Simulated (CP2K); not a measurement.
# CH6ClNOSi (SMILES CO[SiH](N)Cl): levels of theory compared

Aim: a comparison of 3 runs (AM1, PM6, GFN1-xTB) of CH6ClNOSi. 

The calculation is run with CP2K 2026.2.

4 further runs of the same task are left out: 3 that didn't finish, 1 set aside as unsound or not needed.

### 1 The molecule

CH6ClNOSi: 11 atoms, total charge 0, spin state singlet. SMILES: `CO[SiH](N)Cl`. Geometry: relaxed at PBE0-D4/def2-TZVP. This is one conformer, not always the lowest.

Bond lengths: C1–O2 1.411 Å, O2–Si3 1.631 Å, Si3–N4 1.690 Å, Si3–Cl5 2.059 Å, C1–H6 1.094 Å, C1–H7 1.096 Å, C1–H8 1.091 Å, Si3–H9 1.479 Å, N4–H10 1.007 Å, N4–H11 1.007 Å. Some angles: C1–O2–Si3 124.2°, O2–Si3–N4 112.8°, O2–Si3–Cl5 107.7°, N4–Si3–Cl5 107.9°, O2–C1–H6 111.0°, O2–C1–H7 111.5°, O2–C1–H8 108.1°, O2–Si3–H9 109.7°, N4–Si3–H9 110.0°, Cl5–Si3–H9 108.5°.

### 2 Energy and forces at AM1 (run 1)

File run.py:

```python
import numpy as np
from ase import Atoms
from ase.calculators.cp2k import CP2K

atoms = Atoms(['C', 'O', 'Si', 'N', 'Cl', 'H', 'H', 'H', 'H', 'H', 'H'],
              positions=[(-1.201400, 1.472200, -0.166400),
                         (-0.495700, 0.323200, -0.581200),
                         (0.460700, -0.566600, 0.395800),
                         (1.212000, -1.847000, -0.411200),
                         (1.933600, 0.671600, 1.129700),
                         (-0.513800, 2.282800, 0.093600),
                         (-1.839300, 1.261900, 0.699700),
                         (-1.834500, 1.797900, -0.992800),
                         (-0.330900, -1.080400, 1.534600),
                         (0.700000, -2.685100, -0.632500),
                         (1.974600, -1.687600, -1.048700)])
atoms.set_cell([13.8, 15.0, 12.6])
atoms.center()
cp2k_input = """
&FORCE_EVAL
 METHOD Quickstep
 &DFT
  &QS
   METHOD AM1
   EPS_DEFAULT 1.0E-10
   &SE
    &COULOMB
     CUTOFF [angstrom] 50
     RC_RANGE [angstrom] 0
    &END COULOMB
    &EXCHANGE
     CUTOFF [angstrom] 50
     RC_RANGE [angstrom] 0
    &END EXCHANGE
   &END SE
  &END QS
  &POISSON
   PERIODIC NONE
   POISSON_SOLVER ANALYTIC
  &END POISSON
  &SCF
   SCF_GUESS ATOMIC
   EPS_SCF 1.0E-06
   MAX_SCF 50
   &OT
    MINIMIZER DIIS
    PRECONDITIONER FULL_SINGLE_INVERSE
   &END OT
   &OUTER_SCF
    EPS_SCF 1.0E-06
    MAX_SCF 10
   &END OUTER_SCF
  &END SCF
  &PRINT
   &MOMENTS
    PERIODIC F
    REFERENCE COM
    MAX_MOMENT 1
   &END MOMENTS
   &MO_CUBES
    NLUMO 1
    NHOMO -1
    WRITE_CUBE F
   &END MO_CUBES
   &HIRSHFELD OFF
   &END HIRSHFELD
  &END PRINT
 &END DFT
 &SUBSYS
 &END SUBSYS
&END FORCE_EVAL
"""
calculator = CP2K(command="cp2k.psmp -s", label="job", inp=cp2k_input, basis_set=None, basis_set_file=None, potential_file=None, pseudo_potential=None, xc=None, cutoff=None, max_scf=None, charge=None, uks=False,
            force_eval_method=None, print_level="LOW", poisson_solver=None, stress_tensor=False)
atoms.calc = calculator
e = atoms.get_potential_energy()
f = atoms.get_forces()
print(f"energy = {e:.6f} eV")
print("forces (eV/angstrom):")
for s, v in zip(atoms.get_chemical_symbols(), f):
    print(f"{s:2s} {v[0]:10.5f} {v[1]:10.5f} {v[2]:10.5f}")
```

Launch:

```
$ OMP_NUM_THREADS=1 python run.py
```

The log of the run:

```text
energy = -1198.943267 eV
forces (eV/angstrom):
C     0.57278   -0.91413   -0.08809
O    -3.19859    3.19090   -2.81797
Si    2.49247   -3.09504    3.19461
N    -0.31868   -0.00798   -0.99372
Cl    0.37278    0.24131    0.20328
H     0.78902    0.60135    0.17389
H    -0.47043   -0.41080    0.73898
H    -0.51424    0.09451   -0.99574
H     0.13387    0.13765   -0.23193
H     0.70180    0.51710    0.25376
H    -0.56077   -0.35488    0.56294
```

job.out:

```text
CP2K| version string:                                       CP2K version 2026.2
 CP2K| Input file name                                                   job.inp

[... 22 lines left out ...]
 *** WARNING in qs_kind_types.F:2264 :: Information provided in the input ***
[... 8 lines left out ...]
 *** WARNING in qs_kind_types.F:2264 :: Information provided in the input ***
[... 87 lines left out ...]
  Heat of formation [kcal/mol]:                              -129.88960551332514
[... 23 lines left out ...]
  *** SCF run converged in    12 steps ***
[... 11 lines left out ...]
  outer SCF iter =    2 RMS gradient =   0.86E-06 energy =        -44.0603562580
[... 3 lines left out ...]
 SE_DIPOLE| Moment [a.u.]           0.68193096       0.37496659       0.42340157
[... 3 lines left out ...]
 *** WARNING in qs_scf_post_se.F:140 :: Printing of MO cube files not ***
[... 28 lines left out ...]
 -------------------------------------------------------------------------------
```

Run time: 2.1 s. Hardware: 1 thread of Arm Neoverse N1, shared host; peak memory 0.14 GiB.

### 3 A single-point energy at PM6 (run 2)

File molecule.xyz:

```xyz
11

C     -1.201400     1.472200    -0.166400
O     -0.495700     0.323200    -0.581200
Si     0.460700    -0.566600     0.395800
N      1.212000    -1.847000    -0.411200
Cl     1.933600     0.671600     1.129700
H     -0.513800     2.282800     0.093600
H     -1.839300     1.261900     0.699700
H     -1.834500     1.797900    -0.992800
H     -0.330900    -1.080400     1.534600
H      0.700000    -2.685100    -0.632500
H      1.974600    -1.687600    -1.048700
```

File job.inp:

```
&force_eval
  method QS
  &dft
    &qs
      method PM6
      eps_default 1.0E-10
      &se
        &coulomb
          cutoff [angstrom] 50
          rc_range [angstrom] 0
        &end
        &exchange
          cutoff [angstrom] 50
          rc_range [angstrom] 0
        &end
      &end
    &end
    ! no periodic images
    &poisson
      periodic NONE
      poisson_solver ANALYTIC
    &end
    &scf
      scf_guess ATOMIC
      eps_scf 1.0E-07
      max_scf 80
      &diagonalization
        algorithm STANDARD
      &end
      &mixing
        method DIRECT_P_MIXING
        alpha 0.4
      &end
    &end
    &print
      &moments
        periodic F
        reference COM
        max_moment 1
      &end
      &mo ON
        energies T
        occupation_numbers T
        ndigits 6
        &each
          qs_scf 0
        &end
        add_last NUMERIC
      &end
      &hirshfeld OFF
      &end
    &end
  &end
  &subsys
    &cell
      abc 13.8 15 12.6
      periodic NONE
    &end
    &topology
      coord_file_name molecule.xyz
      coord_file_format XYZ
      &center_coordinates
      &end
    &end
  &end
&end
&global
  project job
  run_type ENERGY
  print_level MEDIUM
&end
```

Launch:

```
$ OMP_NUM_THREADS=1 cp2k.psmp -i job.inp > job.out 2>&1
```

The log of the run:

```text
CP2K| version string:                                       CP2K version 2026.2
[...]
 GLOBAL| Method name                                                        CP2K
[...]
 GLOBAL| Run type                                                         ENERGY
[...]
                             - Atoms:                                         11
[...]
                             - Spherical basis functions:                     36
[...]
 Number of electrons:                                                         32
[...]
     1 P_Mix/Diag. 0.40E+00    0.0     0.69985120       -29.9258726710 -2.99E+01
[...]
    18 DIIS/Diag.  0.46E-07    0.0     0.00000008       -36.9640369343 -9.24E-14
  *** SCF run converged in    18 steps ***
  Core-core repulsion energy [eV]:                           2215.85975707934131
  Core Hamiltonian energy [eV]:                             -1633.71221469055399
  Two-electron integral energy [eV]:                        -3175.98028059196349
  Electronic energy [eV]:                                   -3221.70235498653574
  Total energy [eV]:                                        -1005.84259790719432
  Atomic reference energy [eV]:                              1000.50648950576021
  Heat of formation [kcal/mol]:                              -123.05359277698271
[...]
 SE_DIPOLE| Moment [Debye]          1.65827472       0.29919919       1.19802712
 SE_DIPOLE| Derivative [a.u.]       0.00000000       0.00000000       0.00000000
 ENERGY| Total FORCE_EVAL ( QS ) energy [hartree]            -36.964036934301198
[...]
```

Wall time 0.47 s (1 thread of Arm Neoverse N1, shared host); peak memory 0.14 GiB.

### 4 Energy and gradient at GFN1-xTB (run 3)

molecule.xyz is that of step 3.

File run.inp:

```
&GLOBAL
   PROJECT_NAME run
   RUN_TYPE ENERGY_FORCE
   PRINT_LEVEL MEDIUM
&END
&FORCE_EVAL
   METHOD QUICKSTEP
   &DFT
      CHARGE 0
      MULTIPLICITY 1
      &QS
         METHOD XTB
         EPS_DEFAULT 1.0E-10
         &XTB
            GFN_TYPE TBLITE
            &TBLITE
               METHOD GFN1
            &END
            CHECK_ATOMIC_CHARGES F
         &END
      &END
      &POISSON
         PERIODIC NONE
         POISSON_SOLVER ANALYTIC
      &END
      &SCF
         SCF_GUESS ATOMIC
         EPS_SCF 1.0E-06
         MAX_SCF 150
         ADDED_MOS 2
         &DIAGONALIZATION
            ALGORITHM STANDARD
         &END
         &MIXING
            METHOD DIRECT_P_MIXING
            ALPHA 0.4
         &END
         &SMEAR ON
            METHOD FERMI_DIRAC
            ELECTRONIC_TEMPERATURE [K] 300
         &END
      &END
      &PRINT
         &MOMENTS
            PERIODIC F
            REFERENCE COM
            MAX_MOMENT 1
         &END
         &MO ON
            ENERGIES T
            OCCUPATION_NUMBERS T
            NDIGITS 6
            &EACH
               QS_SCF 0
            &END
            ADD_LAST NUMERIC
         &END
         &HIRSHFELD OFF
         &END
      &END
   &END
   &SUBSYS
      &CELL
         ABC [angstrom] 19.8 21 18.6
         PERIODIC NONE
      &END
      &TOPOLOGY
         COORD_FILE_NAME molecule.xyz
         COORD_FILE_FORMAT XYZ
         &CENTER_COORDINATES
         &END
      &END
   &END
   &PRINT
      &FORCES ON
      &END
   &END
&END
```

Launch:

```
$ OMP_NUM_THREADS=1 cp2k.psmp -i run.inp > run.out 2>&1
```

The log of the run:

```text
CP2K| version string:                                       CP2K version 2026.2
[...]
 GLOBAL| Method name                                                        CP2K
[...]
 GLOBAL| Run type                                                   ENERGY_FORCE
[...]
                             - Atoms:                                         11
[...]
                             - Spherical basis functions:                     42
[...]
 Number of electrons:                                                         32
[...]
  *** SCF run converged in    14 steps ***
[...]
  Fermi energy:                                                -0.17893776047608
[...]
 TB_DIPOLE| Moment [Debye]         -0.95317593      -0.47077569      -0.24431914
 TB_DIPOLE| Derivative [a.u.]       0.00000000       0.00000000       0.00000000
[...]
 ENERGY| Total FORCE_EVAL ( QS ) energy [hartree]            -19.537855920763420
 FORCES| Atomic forces [hartree/bohr]
 FORCES|   Atom     x               y               z               |f|
 FORCES|      1 -9.29949116E-03  8.65073694E-03 -7.30811750E-03   1.46534763E-02
 FORCES|      2 -3.07568495E-04 -3.79041926E-04  1.18479839E-02   1.18580349E-02
 FORCES|      3  5.84528010E-03  3.55712431E-03  1.94635167E-02   2.06312607E-02
 FORCES|      4 -2.44640863E-03 -2.97219306E-03 -5.00482146E-03   6.31403869E-03
 FORCES|      5 -5.97077714E-03 -5.72816759E-03 -2.75078967E-03   8.71945682E-03
 FORCES|      6  5.56831838E-04  2.36129333E-04  1.64066963E-04   6.26687104E-04
 FORCES|      7  5.21016730E-04  9.30914309E-05 -4.15564848E-04   6.72917967E-04
 FORCES|      8 -2.71478439E-03  2.69940457E-03 -2.11732613E-03   4.37491820E-03
 FORCES|      9  6.65109411E-03  2.95931677E-03 -1.07753369E-02   1.30039415E-02
 FORCES|     10  5.41849544E-03 -2.54336502E-03 -3.03640810E-03   6.71182335E-03
 FORCES|     11  1.74631158E-03 -6.57303577E-03 -6.72029346E-05   6.80139100E-03
 FORCES| Sum    -7.54604712E-17 -1.04083409E-17 -1.00288701E-18
 FORCES| Total atomic force                                       7.61815073E-17
[...]
```

It took 0.49 s on 1 thread of Arm Neoverse N1, shared host; peak memory 0.14 GiB.

### 5 Overview of the runs

```
run     level      task  SCF convergence threshold  energy (Eh)  dipole moment (D)  heat of formation (kcal/mol)  wall time
  1       AM1  gradient                      1e-06   -44.060356               2.25                        -129.9      2.1 s
  2       PM6    energy                      1e-07   -36.964037               2.07                        -123.1     0.47 s
  3  GFN1-xTB  gradient                      1e-06   -19.537856               1.09                             –     0.49 s
```

### 6 What came out

| quantity | value |
| --- | --- |
| run 3: total energy | -19.53786 Eh |
| run 3: dipole moment (from atomic charges alone) | 1.09 D |
| run 3: HOMO energy | -11.22 eV |
| run 3: LUMO energy | -3.99 eV |
| run 3: HOMO–LUMO gap | 7.23 eV |
| run 3: largest force on an atom | 1.061 eV/Å |

**Reading.** The dipole moment (its size) runs from 1.09 D (GFN1-xTB) to 2.25 D (AM1). Some of these are taken from atomic charges alone. Force-field and semi-empirical energies have zeros of their own, so their totals don't compare. All runs together took 3 s, the longest 2.1 s.
